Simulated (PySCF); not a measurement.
# C₃H₇ClOSi: core binding energies at several levels of theory, part 3 of 4

PySCF 2.14.0. Atoms count from 0.

**7. Core-electron binding energies: HF, X2C**

Job settings and geometry (Å):

```
{"job": {"kind": "xps", "xc": "HF"}, "charge": 0, "multiplicity": 1}
C     -2.468587     0.136934    -0.439918
C     -1.156637    -0.070679    -0.541590
C     -0.258591    -0.335447     0.625045
O      0.812974     0.586741     0.680898
Si     2.329220     0.324209     0.091384
Cl     2.329417     0.238764    -1.980552
H     -2.971614     0.144939     0.532931
H     -3.091847     0.303469    -1.322186
H     -0.669800    -0.064790    -1.524064
H      0.129520    -1.372740     0.566837
H     -0.823853    -0.254861     1.567394
H      3.159297     1.473660     0.516375
H      2.851937    -0.989193     0.561762
```

Level: delta-SCF UKS HF, pcX-2 on the ionised atom, pcseg-1 elsewhere, spin-free X2C.

What it wrote:

```text
ground state, core basis on atom 0 (C), 158 functions
  cycle   1  E = -942.74619277  |g| = 5.99e-01
  cycle   2  E = -942.83087471  |g| = 3.06e-01
  cycle   3  E = -942.85001972  |g| = 7.52e-02
  cycle   4  E = -942.85155368  |g| = 1.85e-02
  cycle   5  E = -942.85166139  |g| = 2.88e-03
  cycle   6  E = -942.85166540  |g| = 1.04e-03
  cycle   7  E = -942.85166587  |g| = 3.50e-04
  E(ground) = -942.85166587 Eh
hole in C 1s of atom 0
  cycle   1  E = -931.60951379  |g| = 1.49e+00
  cycle   2  E = -931.94220481  |g| = 8.42e-01
  cycle   3  E = -932.17265913  |g| = 1.21e-01
  cycle   4  E = -932.18018560  |g| = 3.73e-02
  cycle   5  E = -932.18141733  |g| = 2.14e-02
  cycle   6  E = -932.18275599  |g| = 1.36e-02
  cycle   7  E = -932.18357564  |g| = 1.02e-02
  cycle   8  E = -932.18413136  |g| = 7.34e-03
  cycle   9  E = -932.18451177  |g| = 3.09e-03
  cycle  10  E = -932.18457002  |g| = 1.04e-03
  cycle  11  E = -932.18457315  |g| = 4.63e-04
  E(ion) = -932.18457315 Eh   <S^2> = 0.8998   hole on atom = 1.000   binding energy = 290.266 eV
ground state, core basis on atom 1 (C), 158 functions
  cycle   1  E = -942.85381573  |g| = 2.74e-02
  cycle   2  E = -942.85389624  |g| = 5.61e-03
  cycle   3  E = -942.85390275  |g| = 3.25e-03
  cycle   4  E = -942.85390520  |g| = 3.34e-04
  E(ground) = -942.85390520 Eh
hole in C 1s of atom 1
  cycle   1  E = -931.60755589  |g| = 1.50e+00
  cycle   2  E = -931.91294315  |g| = 8.82e-01
  cycle   3  E = -932.16856558  |g| = 1.33e-01
  cycle   4  E = -932.17718146  |g| = 3.80e-02
  cycle   5  E = -932.17848780  |g| = 2.29e-02
  cycle   6  E = -932.17990451  |g| = 1.74e-02
  cycle   7  E = -932.18101795  |g| = 1.44e-02
  cycle   8  E = -932.18231913  |g| = 1.16e-02
  cycle   9  E = -932.18350635  |g| = 5.50e-03
  cycle  10  E = -932.18372657  |g| = 1.71e-03
  cycle  11  E = -932.18373314  |g| = 6.23e-04
  cycle  12  E = -932.18373453  |g| = 2.83e-04
  E(ion) = -932.18373453 Eh   <S^2> = 0.9944   hole on atom = 1.000   binding energy = 290.350 eV
ground state, core basis on atom 2 (C), 158 functions
  cycle   1  E = -942.85386439  |g| = 2.89e-02
  cycle   2  E = -942.85396304  |g| = 5.43e-03
  cycle   3  E = -942.85397023  |g| = 2.13e-03
  cycle   4  E = -942.85397143  |g| = 3.74e-04
  E(ground) = -942.85397143 Eh
hole in C 1s of atom 2
  cycle   1  E = -931.54487077  |g| = 1.49e+00
  cycle   2  E = -931.87487448  |g| = 8.09e-01
  cycle   3  E = -932.08805773  |g| = 1.34e-01
  cycle   4  E = -932.09547136  |g| = 3.79e-02
  cycle   5  E = -932.09634284  |g| = 1.86e-02
  cycle   6  E = -932.09689176  |g| = 1.17e-02
  cycle   7  E = -932.09725520  |g| = 5.65e-03
  cycle   8  E = -932.09735105  |g| = 3.00e-03
  cycle   9  E = -932.09737768  |g| = 2.26e-03
  cycle  10  E = -932.09739829  |g| = 2.09e-03
  cycle  11  E = -932.09742558  |g| = 1.98e-03
  cycle  12  E = -932.09745806  |g| = 1.90e-03
  cycle  13  E = -932.09753436  |g| = 1.70e-03
  cycle  14  E = -932.09768637  |g| = 1.02e-03
  cycle  15  E = -932.09769561  |g| = 4.26e-04
  E(ion) = -932.09769561 Eh   <S^2> = 0.8408   hole on atom = 1.000   binding energy = 292.693 eV
ground state, core basis on atom 3 (O), 158 functions
  cycle   1  E = -942.88734609  |g| = 3.99e-02
  cycle   2  E = -942.88749741  |g| = 9.93e-03
  cycle   3  E = -942.88751190  |g| = 5.53e-03
  cycle   4  E = -942.88751698  |g| = 6.17e-04
  cycle   5  E = -942.88751716  |g| = 2.57e-04
  E(ground) = -942.88751716 Eh
hole in O 1s of atom 3
  cycle   1  E = -922.30373382  |g| = 2.21e+00
  cycle   2  E = -922.81875460  |g| = 1.19e+00
  cycle   3  E = -923.12844907  |g| = 1.08e-01
  cycle   4  E = -923.13205115  |g| = 2.13e-02
  cycle   5  E = -923.13244391  |g| = 1.07e-02
  cycle   6  E = -923.13257294  |g| = 4.13e-03
  cycle   7  E = -923.13259414  |g| = 1.52e-03
  cycle   8  E = -923.13259788  |g| = 9.30e-04
  cycle   9  E = -923.13260052  |g| = 7.93e-04
  cycle  10  E = -923.13260341  |g| = 7.50e-04
  cycle  11  E = -923.13260748  |g| = 7.17e-04
  cycle  12  E = -923.13262112  |g| = 6.02e-04
  cycle  13  E = -923.13264184  |g| = 3.40e-04
  cycle  14  E = -923.13264673  |g| = 1.36e-04
  E(ion) = -923.13264673 Eh   <S^2> = 0.7788   hole on atom = 1.000   binding energy = 537.557 eV
ground state, core basis on atom 4 (Si), 169 functions
  cycle   1  E = -942.92935837  |g| = 8.60e-02
  cycle   2  E = -942.92981884  |g| = 3.20e-02
  cycle   3  E = -942.92997238  |g| = 1.16e-02
  cycle   4  E = -942.92999819  |g| = 1.07e-03
  cycle   5  E = -942.92999872  |g| = 3.91e-04
  E(ground) = -942.92999872 Eh
hole in Si 1s of atom 4
  cycle   1  E = -873.92111225  |g| = 4.32e+00
  cycle   2  E = -874.83611718  |g| = 1.03e+00
  cycle   3  E = -874.95374243  |g| = 1.41e-01
  cycle   4  E = -874.96121126  |g| = 4.87e-02
  cycle   5  E = -874.96229513  |g| = 1.04e-02
  cycle   6  E = -874.96237351  |g| = 4.63e-03
  cycle   7  E = -874.96240403  |g| = 1.81e-03
  cycle   8  E = -874.96241195  |g| = 7.13e-04
  cycle   9  E = -874.96241314  |g| = 3.74e-04
  E(ion) = -874.96241314 Eh   <S^2> = 0.7543   hole on atom = 1.000   binding energy = 1849.492 eV
hole in Si 2p of atom 4
  cycle   1  E = -938.63880186  |g| = 1.21e+00
  cycle   2  E = -938.90577111  |g| = 4.32e-01
  cycle   3  E = -938.95122642  |g| = 6.08e-02
  cycle   4  E = -938.95304151  |g| = 2.22e-02
  cycle   5  E = -938.95337480  |g| = 8.65e-03
  cycle   6  E = -938.95345755  |g| = 4.65e-03
  cycle   7  E = -938.95350468  |g| = 1.95e-03
  cycle   8  E = -938.95351574  |g| = 7.93e-04
  cycle   9  E = -938.95351734  |g| = 3.35e-04
  E(ion) = -938.95351734 Eh   <S^2> = 0.7599   hole on atom = 1.002   binding energy = 108.206 eV
  2p3/2 = 107.988 eV   2p1/2 = 108.583 eV
ground state, core basis on atom 5 (Cl), 169 functions
  cycle   1  E = -943.03522726  |g| = 1.15e-01
  cycle   2  E = -943.03543774  |g| = 1.00e-02
  cycle   3  E = -943.03544952  |g| = 3.40e-03
  cycle   4  E = -943.03545188  |g| = 1.21e-03
  cycle   5  E = -943.03545235  |g| = 4.13e-04
  E(ground) = -943.03545235 Eh
hole in Cl 1s of atom 5
  cycle   1  E = -837.83147509  |g| = 5.42e+00
  cycle   2  E = -838.93636167  |g| = 1.14e+00
  cycle   3  E = -839.04772562  |g| = 1.03e-01
  cycle   4  E = -839.04958126  |g| = 2.03e-02
  cycle   5  E = -839.04972741  |g| = 7.40e-03
  cycle   6  E = -839.04975867  |g| = 2.20e-03
  cycle   7  E = -839.04976482  |g| = 7.59e-04
  cycle   8  E = -839.04976566  |g| = 2.29e-04
  E(ion) = -839.04976566 Eh   <S^2> = 0.7526   hole on atom = 1.000   binding energy = 2829.595 eV
hole in Cl 2p of atom 5
  cycle   1  E = -935.01215017  |g| = 1.63e+00
  cycle   2  E = -935.41775993  |g| = 5.52e-01
  cycle   3  E = -935.46197391  |g| = 3.15e-02
  cycle   4  E = -935.46249465  |g| = 1.62e-02
  cycle   5  E = -935.46262915  |g| = 6.50e-03
  cycle   6  E = -935.46267690  |g| = 2.30e-03
  cycle   7  E = -935.46268538  |g| = 7.95e-04
  cycle   8  E = -935.46268622  |g| = 3.46e-04
  E(ion) = -935.46268622 Eh   <S^2> = 0.7580   hole on atom = 1.001   binding energy = 206.065 eV
  2p3/2 = 205.513 eV   2p1/2 = 207.119 eV
```

Wall time 83 s (1 thread of Arm Neoverse N1, shared host); peak memory 0.58 GiB.

The holes in one table. −ε is the ground-state orbital energy:

```tsv
hole	stands for	environment	ΔSCF (eV; 2p as the shell's mean)	−ε (eV)	⟨S²⟩
C1s on C0	C0	terminal =CH2 carbon	290.27 (doubtful)	305.9	0.900
C1s on C1	C1	alkene CH	290.35 (doubtful)	306.0	0.994
C1s on C2	C2	allylic sp3 CH2 bonded to O	292.69	307.7	0.841
O1s on O3	O3	oxygen bonded to C, Si	537.56	560.1	0.779
Si1s on Si4	Si4	silicon bonded to Cl, O, 2 H	1849.49	1877.8	0.754
Si2p on Si4	Si4	silicon bonded to Cl, O, 2 H	108.19	116.7	0.760
Cl1s on Cl5	Cl5	chlorine bonded to Si	2829.59	2862.7	0.753
Cl2p on Cl5	Cl5	chlorine bonded to Si	206.05	218.3	0.758
```

Doubtful: the ion did not converge, its hole moved, or its ⟨S²⟩ is well above 0.75.

With the spin-orbit splitting: Si4 2p3/2 107.99, 2p1/2 108.58 eV; Cl5 2p3/2 205.51, 2p1/2 207.12 eV. The table gives each 2p level as the mean over the whole 2p shell (two parts 2p3/2, one part 2p1/2), which differs a little from the single hole in the log.

**8. Core holes by ΔSCF: SCAN, X2C**

Same as in step 7 but for these lines:

```diff
@@ -1,2 +1,2 @@
-{"job": {"kind": "xps", "xc": "HF"}, "charge": 0, "multiplicity": 1}
+{"job": {"kind": "xps", "basis": "pcX-1"}, "charge": 0, "multiplicity": 1}
 C     -2.468587     0.136934    -0.439918
```

Method: delta-SCF UKS SCAN, pcX-1 on the ionised atom, pcseg-1 elsewhere, spin-free X2C.

What it wrote:

```text
ground state, core basis on atom 0 (C), 137 functions
  cycle   1  E = -945.18382391  |g| = 6.76e-01
  cycle   2  E = -944.94731948  |g| = 1.28e+00
  cycle   3  E = -945.27546044  |g| = 1.89e-01
  cycle   4  E = -945.28342556  |g| = 5.25e-02
  cycle   5  E = -945.28401277  |g| = 2.69e-02
  cycle   6  E = -945.28418626  |g| = 9.74e-03
  cycle   7  E = -945.28420969  |g| = 1.36e-03
  cycle   8  E = -945.28421063  |g| = 4.61e-04
  E(ground) = -945.32961650 Eh
hole in C 1s of atom 0
  cycle   1  E = -934.03576676  |g| = 1.50e+00
  cycle   2  E = -932.12788083  |g| = 2.03e+00
  cycle   3  E = -934.34942366  |g| = 6.33e-01
  cycle   4  E = -934.52668565  |g| = 3.98e-01
  cycle   5  E = -934.59397038  |g| = 1.61e-01
  cycle   6  E = -934.60609050  |g| = 3.67e-02
  cycle   7  E = -934.60664838  |g| = 1.76e-02
  cycle   8  E = -934.60676809  |g| = 7.17e-03
  cycle   9  E = -934.60679791  |g| = 2.35e-03
  cycle  10  E = -934.60680307  |g| = 1.43e-03
  cycle  11  E = -934.60680543  |g| = 5.87e-04
  cycle  12  E = -934.60680836  |g| = 2.34e-04
  E(ion) = -934.65172755 Eh   <S^2> = 0.7843   hole on atom = 1.000   binding energy = 290.560 eV
ground state, core basis on atom 1 (C), 137 functions
  cycle   1  E = -945.28407520  |g| = 6.04e-02
  cycle   2  E = -945.28068941  |g| = 1.26e-01
  cycle   3  E = -945.28494652  |g| = 7.66e-03
  cycle   4  E = -945.28496053  |g| = 4.60e-03
  cycle   5  E = -945.28496493  |g| = 1.59e-03
  cycle   6  E = -945.28496419  |g| = 4.26e-04
  E(ground) = -945.33029991 Eh
hole in C 1s of atom 1
  cycle   1  E = -934.02951310  |g| = 1.51e+00
  cycle   2  E = -931.73603631  |g| = 2.20e+00
  cycle   3  E = -934.33507399  |g| = 6.23e-01
  cycle   4  E = -934.50998980  |g| = 4.31e-01
  cycle   5  E = -934.58665218  |g| = 1.55e-01
  cycle   6  E = -934.59819583  |g| = 4.87e-02
  cycle   7  E = -934.59943474  |g| = 1.67e-02
  cycle   8  E = -934.59957436  |g| = 8.61e-03
  cycle   9  E = -934.59963605  |g| = 3.87e-03
  cycle  10  E = -934.59966800  |g| = 2.50e-03
  cycle  11  E = -934.59968714  |g| = 1.61e-03
  cycle  12  E = -934.59969567  |g| = 5.90e-04
  cycle  13  E = -934.59969704  |g| = 2.32e-04
  E(ion) = -934.64443191 Eh   <S^2> = 0.8058   hole on atom = 1.000   binding energy = 290.777 eV
ground state, core basis on atom 2 (C), 137 functions
  cycle   1  E = -945.28341000  |g| = 4.48e-02
  cycle   2  E = -945.28262315  |g| = 6.93e-02
  cycle   3  E = -945.28380740  |g| = 1.38e-02
  cycle   4  E = -945.28385533  |g| = 5.22e-03
  cycle   5  E = -945.28386199  |g| = 8.03e-04
  cycle   6  E = -945.28386066  |g| = 4.01e-04
  E(ground) = -945.32865513 Eh
hole in C 1s of atom 2
  cycle   1  E = -933.97154849  |g| = 1.50e+00
  cycle   2  E = -931.12109065  |g| = 2.58e+00
  cycle   3  E = -934.09442683  |g| = 9.43e-01
  cycle   4  E = -934.43534847  |g| = 4.91e-01
  cycle   5  E = -934.52125601  |g| = 1.27e-01
  cycle   6  E = -934.52726992  |g| = 4.56e-02
  cycle   7  E = -934.52843876  |g| = 1.67e-02
  cycle   8  E = -934.52857637  |g| = 7.54e-03
  cycle   9  E = -934.52861815  |g| = 3.16e-03
  cycle  10  E = -934.52862945  |g| = 1.65e-03
  cycle  11  E = -934.52863682  |g| = 9.14e-04
  cycle  12  E = -934.52863906  |g| = 6.86e-04
  cycle  13  E = -934.52864223  |g| = 5.34e-04
  cycle  14  E = -934.52864514  |g| = 3.31e-04
  E(ion) = -934.57231924 Eh   <S^2> = 0.7741   hole on atom = 1.000   binding energy = 292.695 eV
ground state, core basis on atom 3 (O), 137 functions
  cycle   1  E = -945.28693544  |g| = 3.82e-02
  cycle   2  E = -945.28666219  |g| = 4.62e-02
  cycle   3  E = -945.28718206  |g| = 1.12e-02
  cycle   4  E = -945.28719560  |g| = 7.84e-03
  cycle   5  E = -945.28721203  |g| = 6.26e-04
  cycle   6  E = -945.28721284  |g| = 3.09e-04
  E(ground) = -945.32948153 Eh
hole in O 1s of atom 3
  cycle   1  E = -924.67233101  |g| = 2.23e+00
  cycle   2  E = -923.58293509  |g| = 2.46e+00
  cycle   3  E = -925.27598274  |g| = 6.68e-01
  cycle   4  E = -925.38506801  |g| = 4.36e-01
  cycle   5  E = -925.48519951  |g| = 1.58e-01
  cycle   6  E = -925.49808809  |g| = 5.06e-02
  cycle   7  E = -925.49933008  |g| = 7.25e-03
  cycle   8  E = -925.49935260  |g| = 4.25e-03
  cycle   9  E = -925.49936470  |g| = 1.62e-03
  cycle  10  E = -925.49936690  |g| = 7.41e-04
  cycle  11  E = -925.49936817  |g| = 6.21e-04
  cycle  12  E = -925.49937165  |g| = 4.78e-04
  E(ion) = -925.54220078 Eh   <S^2> = 0.7625   hole on atom = 1.000   binding energy = 538.439 eV
ground state, core basis on atom 4 (Si), 149 functions
  cycle   1  E = -945.38128254  |g| = 1.84e-01
  cycle   2  E = -945.38130044  |g| = 4.39e-02
  cycle   3  E = -945.38111995  |g| = 4.50e-02
  cycle   4  E = -945.38144229  |g| = 1.48e-02
  cycle   5  E = -945.38148229  |g| = 1.00e-03
  cycle   6  E = -945.38148301  |g| = 1.87e-04
  E(ground) = -945.38630175 Eh
hole in Si 1s of atom 4
  cycle   1  E = -876.39437125  |g| = 4.35e+00
  cycle   2  E = -874.84976054  |g| = 2.53e+00
  cycle   3  E = -872.84439817  |g| = 2.19e+00
  cycle   4  E = -877.36032263  |g| = 3.87e-01
  cycle   5  E = -877.40290658  |g| = 2.97e-01
  cycle   6  E = -877.43712664  |g| = 1.40e-01
  cycle   7  E = -877.44498174  |g| = 2.89e-02
  cycle   8  E = -877.44531532  |g| = 1.35e-02
  cycle   9  E = -877.44541674  |g| = 5.48e-03
  cycle  10  E = -877.44542923  |g| = 2.59e-03
  cycle  11  E = -877.44543473  |g| = 4.39e-04
  E(ion) = -877.45628308 Eh   <S^2> = 0.7522   hole on atom = 1.000   binding energy = 1848.470 eV
hole in Si 2p of atom 4
  cycle   1  E = -941.05334369  |g| = 1.23e+00
  cycle   2  E = -939.60758071  |g| = 1.65e+00
  cycle   3  E = -941.11108394  |g| = 6.43e-01
  cycle   4  E = -941.36416021  |g| = 1.07e-01
  cycle   5  E = -941.36414712  |g| = 1.40e-01
  cycle   6  E = -941.37192279  |g| = 4.55e-02
  cycle   7  E = -941.37282231  |g| = 6.61e-03
  cycle   8  E = -941.37283682  |g| = 4.44e-03
  cycle   9  E = -941.37284618  |g| = 1.39e-03
  cycle  10  E = -941.37284901  |g| = 2.40e-04
  E(ion) = -941.38688248 Eh   <S^2> = 0.7514   hole on atom = 1.003   binding energy = 108.830 eV
  2p3/2 = 108.569 eV   2p1/2 = 109.194 eV
ground state, core basis on atom 5 (Cl), 149 functions
  cycle   1  E = -945.46462909  |g| = 3.14e-01
  cycle   2  E = -945.46454881  |g| = 5.12e-02
  cycle   3  E = -945.46417324  |g| = 6.60e-02
  cycle   4  E = -945.46521559  |g| = 9.24e-03
  cycle   5  E = -945.46522375  |g| = 6.12e-03
  cycle   6  E = -945.46523100  |g| = 6.52e-04
  cycle   7  E = -945.46523327  |g| = 1.15e-04
  E(ground) = -945.49424874 Eh
hole in Cl 1s of atom 5
  cycle   1  E = -840.26471067  |g| = 5.47e+00
  cycle   2  E = -840.77977347  |g| = 2.11e+00
  cycle   3  E = -841.22121732  |g| = 8.16e-01
  cycle   4  E = -841.40284700  |g| = 5.17e-01
  cycle   5  E = -841.49889790  |g| = 1.60e-01
  cycle   6  E = -841.50822859  |g| = 3.82e-02
  cycle   7  E = -841.50827068  |g| = 3.65e-02
  cycle   8  E = -841.50899091  |g| = 8.47e-03
  cycle   9  E = -841.50903033  |g| = 1.56e-03
  cycle  10  E = -841.50903157  |g| = 3.26e-04
  E(ion) = -841.54663035 Eh   <S^2> = 0.7521   hole on atom = 1.000   binding energy = 2828.559 eV
hole in Cl 2p of atom 5
  cycle   1  E = -937.39950032  |g| = 1.71e+00
  cycle   2  E = -937.45149231  |g| = 1.21e+00
  cycle   3  E = -937.79425658  |g| = 3.89e-01
  cycle   4  E = -937.84413197  |g| = 2.17e-01
  cycle   5  E = -937.86125103  |g| = 4.30e-02
  cycle   6  E = -937.86205589  |g| = 1.72e-02
  cycle   7  E = -937.86218680  |g| = 7.72e-03
  cycle   8  E = -937.86221810  |g| = 2.32e-03
  cycle   9  E = -937.86222121  |g| = 3.01e-04
  E(ion) = -937.90021614 Eh   <S^2> = 0.7516   hole on atom = 1.001   binding energy = 206.644 eV
  2p3/2 = 206.046 eV   2p1/2 = 207.689 eV
```

Wall time 78 s (1 thread of Arm Neoverse N1, shared host); peak memory 0.58 GiB.

Binding energies by hole, beside the orbital energy of the ground state; the difference holds orbital relaxation and, for a density functional, its self-interaction error:

```tsv
hole	stands for	environment	ΔSCF (eV; 2p as the shell's mean)	−ε (eV)	⟨S²⟩
C1s on C0	C0	terminal =CH2 carbon	290.56	273.7	0.784
C1s on C1	C1	alkene CH	290.78	273.9	0.806
C1s on C2	C2	allylic sp3 CH2 bonded to O	292.69	275.5	0.774
O1s on O3	O3	oxygen bonded to C, Si	538.44	516.9	0.762
Si1s on Si4	Si4	silicon bonded to Cl, O, 2 H	1848.47	1795.0	0.752
Si2p on Si4	Si4	silicon bonded to Cl, O, 2 H	108.78	97.8	0.751
Cl1s on Cl5	Cl5	chlorine bonded to Si	2828.56	2763.7	0.752
Cl2p on Cl5	Cl5	chlorine bonded to Si	206.59	193.5	0.752
```

With the spin-orbit splitting: Si4 2p3/2 108.57, 2p1/2 109.19 eV; Cl5 2p3/2 206.05, 2p1/2 207.69 eV. The table gives each 2p level as the mean over the whole 2p shell (two parts 2p3/2, one part 2p1/2), which differs a little from the single hole in the log.

(Continued in part 4 of 4.)
